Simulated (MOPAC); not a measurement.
# Si2H4ClO2 (SMILES O[SiH][SiH](O)Cl): AM1, part 2 of 2

MOPAC 23.2.5. The steps go on from the part before.

**3. The singlet cation: a structure relaxation at AM1**

File job.mop:

```
AM1 DISP GNORM=0.05 CYCLES=300 CHARGE=1 AUX(PRECISION=9) THREADS=1
optimise of ClH4O2Si2

O     -0.632947 +1     1.158046 +1    -2.263329 +1
Si     0.544501 +1     0.960894 +1    -0.978361 +1
Si     0.172005 +1    -0.912975 +1     0.568479 +1
O     -0.922060 +1    -0.483784 +1     1.890965 +1
Cl     1.990534 +1    -1.467758 +1     1.401744 +1
H     -0.674743 +1     2.053324 +1    -2.584553 +1
H      1.006954 +1     2.194849 +1    -0.356948 +1
H     -0.343732 +1    -2.049509 +1    -0.192070 +1
H     -1.207022 +1    -1.236173 +1     2.398500 +1
```

On the command line:

```console
mopac job.mop
```

job.out:

```text
MOPAC v23.2.5
AM1 CALCULATION RESULTS

 *  AM1        - The AM1 Hamiltonian to be used
 *
 *
 *
 *                 CHARGE ON SYSTEM = +1
 *
 *
 *
 *  THREADS=1  - MULTI-THREADING NOT USED
 *  CYCLES=    - DO A MAXIMUM OF 300 STEPS
 *  GNORM      - EXIT WHEN GRADIENT NORM DROPS BELOW 0.050
 *  AUX        - OUTPUT AUXILIARY INFORMATION
 *  DISP       - PRINT DISPERSION AND HYDROGEN BOND ENERGIES
AM1 DISP GNORM=0.05 CYCLES=300 CHARGE=1 AUX(PRECISION=9) THREADS=1
 optimise of ClH4O2Si2

   ATOM   CHEMICAL          X               Y               Z
  NUMBER   SYMBOL      (ANGSTROMS)     (ANGSTROMS)     (ANGSTROMS)

     1       O         -0.63294700  *   1.15804600  *  -2.26332900  *
     2      Si          0.54450100  *   0.96089400  *  -0.97836100  *
     3      Si          0.17200500  *  -0.91297500  *   0.56847900  *
     4       O         -0.92206000  *  -0.48378400  *   1.89096500  *
     5      Cl          1.99053400  *  -1.46775800  *   1.40174400  *
     6       H         -0.67474300  *   2.05332400  *  -2.58455300  *
     7       H          1.00695400  *   2.19484900  *  -0.35694800  *
     8       H         -0.34373200  *  -2.04950900  *  -0.19207000  *
     9       H         -1.20702200  *  -1.23617300  *   2.39850000  *

          CARTESIAN COORDINATES

    NO.       ATOM           X           Y           Z

     1         O         -0.6329      1.1580     -2.2633
     2        Si          0.5445      0.9609     -0.9784
     3        Si          0.1720     -0.9130      0.5685
     4         O         -0.9221     -0.4838      1.8910
     5        Cl          1.9905     -1.4678      1.4017
     6         H         -0.6747      2.0533     -2.5846
     7         H          1.0070      2.1948     -0.3569
     8         H         -0.3437     -2.0495     -0.1921
     9         H         -1.2070     -1.2362      2.3985

           Empirical Formula: H4 O2 Si2 Cl  =     9 atoms

      MOLECULAR POINT GROUP   :   C1

      RHF CALCULATION, NO. OF DOUBLY OCCUPIED LEVELS = 15

          Geometry optimization using EF

          DIAGONAL MATRIX USED AS START HESSIAN

 CYCLE:     1 TIME:   0.000 TIME LEFT:  2.00D  GRAD.:    93.929 HEAT:  45.97777
 CYCLE:     2 TIME:   0.004 TIME LEFT:  2.00D  GRAD.:    83.395 HEAT:  43.04199
 CYCLE:     3 TIME:   0.000 TIME LEFT:  2.00D  GRAD.:    42.131 HEAT:  39.66451
 CYCLE:     4 TIME:   0.000 TIME LEFT:  2.00D  GRAD.:    67.772 HEAT:  38.70969
 CYCLE:     5 TIME:   0.000 TIME LEFT:  2.00D  GRAD.:    42.402 HEAT:  36.61022
 CYCLE:     6 TIME:   0.004 TIME LEFT:  2.00D  GRAD.:    57.048 HEAT:  36.38867
 CYCLE:     7 TIME:   0.000 TIME LEFT:  2.00D  GRAD.:    36.931 HEAT:  35.47133
 CYCLE:     8 TIME:   0.000 TIME LEFT:  2.00D  GRAD.:    40.933 HEAT:  35.40313
 CYCLE:     9 TIME:   0.000 TIME LEFT:  2.00D  GRAD.:    17.114 HEAT:  34.79637
 CYCLE:    10 TIME:   0.000 TIME LEFT:  2.00D  GRAD.:    12.053 HEAT:  34.60185
[... 91 lines of further cycles ...]
 CYCLE:   102 TIME:   0.000 TIME LEFT:  2.00D  GRAD.:     0.314 HEAT:  31.71206
 CYCLE:   103 TIME:   0.000 TIME LEFT:  2.00D  GRAD.:     0.855 HEAT:  31.71182
 CYCLE:   104 TIME:   0.000 TIME LEFT:  2.00D  GRAD.:     0.372 HEAT:  31.71149
 CYCLE:   105 TIME:   0.000 TIME LEFT:  2.00D  GRAD.:     0.114 HEAT:  31.71142
 CYCLE:   106 TIME:   0.000 TIME LEFT:  2.00D  GRAD.:     0.056 HEAT:  31.71140
 CYCLE:   107 TIME:   0.004 TIME LEFT:  2.00D  GRAD.:     2.534 HEAT:  31.71939
 CYCLE:   108 TIME:   0.000 TIME LEFT:  2.00D  GRAD.:     0.077 HEAT:  31.71133
 CYCLE:   109 TIME:   0.000 TIME LEFT:  2.00D  GRAD.:     0.152 HEAT:  31.71159
 CYCLE:   110 TIME:   0.000 TIME LEFT:  2.00D  GRAD.:     0.118 HEAT:  31.71150
 CYCLE:   111 TIME:   0.000 TIME LEFT:  2.00D  GRAD.:     0.041 HEAT:  31.71146

     GRADIENT =  0.04077 IS LESS THAN CUTOFF =  0.05000

 -------------------------------------------------------------------------------
 AM1 DISP GNORM=0.05 CYCLES=300 CHARGE=1 AUX(PRECISION=9) THREADS=1
 optimise of ClH4O2Si2

     GEOMETRY OPTIMISED USING EIGENVECTOR FOLLOWING (EF).
     SCF FIELD WAS ACHIEVED

                              AM1 CALCULATION

          FINAL HEAT OF FORMATION =         31.71146 KCAL/MOL =     132.68076 KJ/MOL

          TOTAL ENERGY            =     -28398.41876 KCAL/MOL = ELECTRONIC ENERGY + CORE-CORE REPULSION
          ENERGY OF ATOMS         =      28430.13022 KCAL/MOL
                              SUM =         31.71146 KCAL/MOL
          DISPERSION ENERGY       =          0.00000 KCAL/MOL
                              SUM =         31.71146 KCAL/MOL = FINAL HEAT OF FORMATION

          TOTAL ENERGY            =      -1231.47199 EV
          ELECTRONIC ENERGY       =      -3096.64823 EV
          CORE-CORE REPULSION     =       1865.17624 EV
          COSMO AREA              =        149.09 SQUARE ANGSTROMS
          COSMO VOLUME            =        145.01 CUBIC ANGSTROMS

          GRADIENT NORM           =          0.04077          =       0.01359 PER ATOM
          IONIZATION POTENTIAL    =         14.743720 EV
          HOMO LUMO ENERGIES (EV) =        -14.744 -6.648
          NO. OF FILLED LEVELS    =         15
          MOLECULAR WEIGHT        =        127.6544         POINT GROUP:  C1

          MOLECULAR DIMENSIONS (Angstroms)

            Atom       Atom       Distance
            H     6   Cl     5     5.95785
            H     9    H     7     5.10549
            H     8    O     4     2.24950

          SCF CALCULATIONS        =        130

          WALL-CLOCK TIME         =      0.094 SECONDS
          COMPUTATION TIME        =      0.087 SECONDS

   ATOM   CHEMICAL          X               Y               Z
  NUMBER   SYMBOL      (ANGSTROMS)     (ANGSTROMS)     (ANGSTROMS)

     1       O         -0.83386256  *   1.55480723  *  -1.72576360  *
     2      Si          0.53810349  *   0.76801522  *  -1.12670792  *
     3      Si          0.27269634  *  -1.07035465  *   0.64382015  *
     4       O         -0.97940142  *  -0.68901875  *   1.76427858  *
     5      Cl          2.02173004  *  -1.18884132  *   1.58562441  *
     6       H         -0.78462842  *   2.19714002  *  -2.43376742  *
     7       H          1.78786647  *   1.11555396  *  -1.77078117  *
     8       H          0.00641482  *  -1.97121014  *  -0.45713548  *
     9       H         -1.88201799  *  -0.94736031  *   1.58439264  *

                             CARTESIAN COORDINATES

   1    O       -0.833862561     1.554807235    -1.725763604
   2   Si        0.538103486     0.768015222    -1.126707925
   3   Si        0.272696336    -1.070354645     0.643820154
   4    O       -0.979401424    -0.689018745     1.764278578
   5   Cl        2.021730036    -1.188841322     1.585624411
   6    H       -0.784628420     2.197140023    -2.433767417
   7    H        1.787866469     1.115553965    -1.770781165
   8    H        0.006414824    -1.971210144    -0.457135478
   9    H       -1.882017987    -0.947360311     1.584392637

           Empirical Formula: H4 O2 Si2 Cl  =     9 atoms

      MOLECULAR POINT GROUP   :   C1

                  EIGENVALUES
 -42.14518 -41.65708 -40.90217 -23.98605 -23.54364 -21.33204 -20.59303 -19.65186
 -19.13645 -18.76830 -18.13320 -17.72011 -17.12207 -16.57240 -14.74372  -6.64841
  -6.51269  -5.19438  -4.21880  -3.90494  -3.74978  -3.40305   0.57279   1.08421

              NET ATOMIC CHARGES AND DIPOLE CONTRIBUTIONS

  ATOM NO.   TYPE          CHARGE      No. of ELECS.   s-Pop       p-Pop
    1          O          -0.504167        6.5042     1.83374     4.67042
    2         Si           0.773637        3.2264     1.16711     2.05926
    3         Si           1.201682        2.7983     0.83276     1.96556
    4          O          -0.542919        6.5429     1.84676     4.69616
    5         Cl          -0.160482        7.1605     1.97867     5.18181
    6          H           0.292236        0.7078     0.70776
    7          H          -0.164871        1.1649     1.16487
    8          H          -0.182263        1.1823     1.18226
    9          H           0.287146        0.7129     0.71285
 DIPOLE           X         Y         Z       TOTAL
 POINT-CHG.    -0.959    -0.387    -3.054     3.225
 HYBRID        -0.726     2.057    -2.272     3.150
 SUM           -1.685     1.670    -5.326     5.831

          ATOMIC ORBITAL ELECTRON POPULATIONS

     Atom    s        px        py        pz
    1  O   1.83374   1.61519   1.53422   1.52102
    2 Si   1.16711   0.64278   0.65056   0.76591
    3 Si   0.83276   0.64690   0.64271   0.67595
    4  O   1.84676   1.28755   1.79220   1.61641
    5 Cl   1.97867   1.47240   1.91264   1.79677
    6  H   0.70776
    7  H   1.16487
    8  H   1.18226
    9  H   0.71285

 *                    *
 * JOB ENDED NORMALLY *
 *                    *

 TOTAL JOB TIME:             0.09 SECONDS

 == MOPAC DONE ==
```

It took 0.12 s on 1 thread of Intel Xeon 6975P-C (Granite Rapids), shared host.

Step by step:

```
step  energy from the first frame kept (eV)  largest force (eV/Å)
   0                                 0.0000                2.2899
   5                                -0.4158                1.3469
  10                                -0.4998                0.2032
  15                                -0.5214                0.0510
  20                                -0.5273                0.0771
  25                                -0.5449                0.1109
  30                                -0.5638                0.3517
  35                                -0.5742                0.1198
  40                                -0.5813                0.0774
  45                                -0.5830                0.0402
  50                                -0.5840                0.0225
  55                                -0.5847                0.0159
  60                                -0.5852                0.0466
  65                                -0.5874                0.1173
  70                                -0.5914                0.0826
  75                                -0.6003                0.1968
  80                                -0.6037                0.0816
  85                                -0.6115                0.2182
  90                                -0.6168                0.1298
  95                                -0.6185                0.0204
 100                                -0.6186                0.0098
 105                                -0.6186                0.0013
 110                                -0.6186                0.0008
```

After the run. Bond lengths: O1–Si2 1.691 Å, Si2–Si3 2.566 Å, Si3–O4 1.723 Å, Si3–Cl5 1.990 Å, O1–H6 0.957 Å, Si2–H7 1.448 Å, Si3–H8 1.447 Å, O4–H9 0.956 Å. Some angles: O1–Si2–Si3 119.6°, Si2–Si3–O4 111.4°, Si2–Si3–Cl5 106.2°, O4–Si3–Cl5 110.1°, O1–Si2–H7 115.5°, Si3–Si2–H7 124.6°, Si2–O1–H6 122.2°, Si2–Si3–H8 86.6°, O4–Si3–H8 119.9°, Cl5–Si3–H8 119.0°.

**4. What came out**

What follows sums up all 2 parts.

Level: AM1.

```
                                                               quantity            value
                                    run 1, AM1: total energy at the end     -45.54042 Eh
                                              run 1, AM1: dipole moment           1.38 D
                                 run 1, AM1: HOMO energy (over α and β)         -8.78 eV
                                 run 1, AM1: LUMO energy (over α and β)         -1.60 eV
                                          run 1, AM1: heat of formation  -146.9 kcal/mol
                                                       run 1, AM1: ⟨S²⟩            0.789
                                singlet cation: total energy at the end     -45.25576 Eh
                                            singlet cation: HOMO energy        -14.74 eV
                                            singlet cation: LUMO energy         -6.65 eV
                                          singlet cation: HOMO–LUMO gap          8.10 eV
                                      singlet cation: heat of formation    31.7 kcal/mol
adiabatic ionisation energy (to the singlet cation, no zero-point term)         7.746 eV
```

**Reading.** The adiabatic ionisation energy (to the singlet cation, no zero-point term) is 7.75 eV (747 kJ/mol). The optimisation (run 1, AM1) took 75 steps and changed the energy by -0.655 eV. The optimisation (singlet cation) took 110 steps and changed the energy by -0.619 eV.
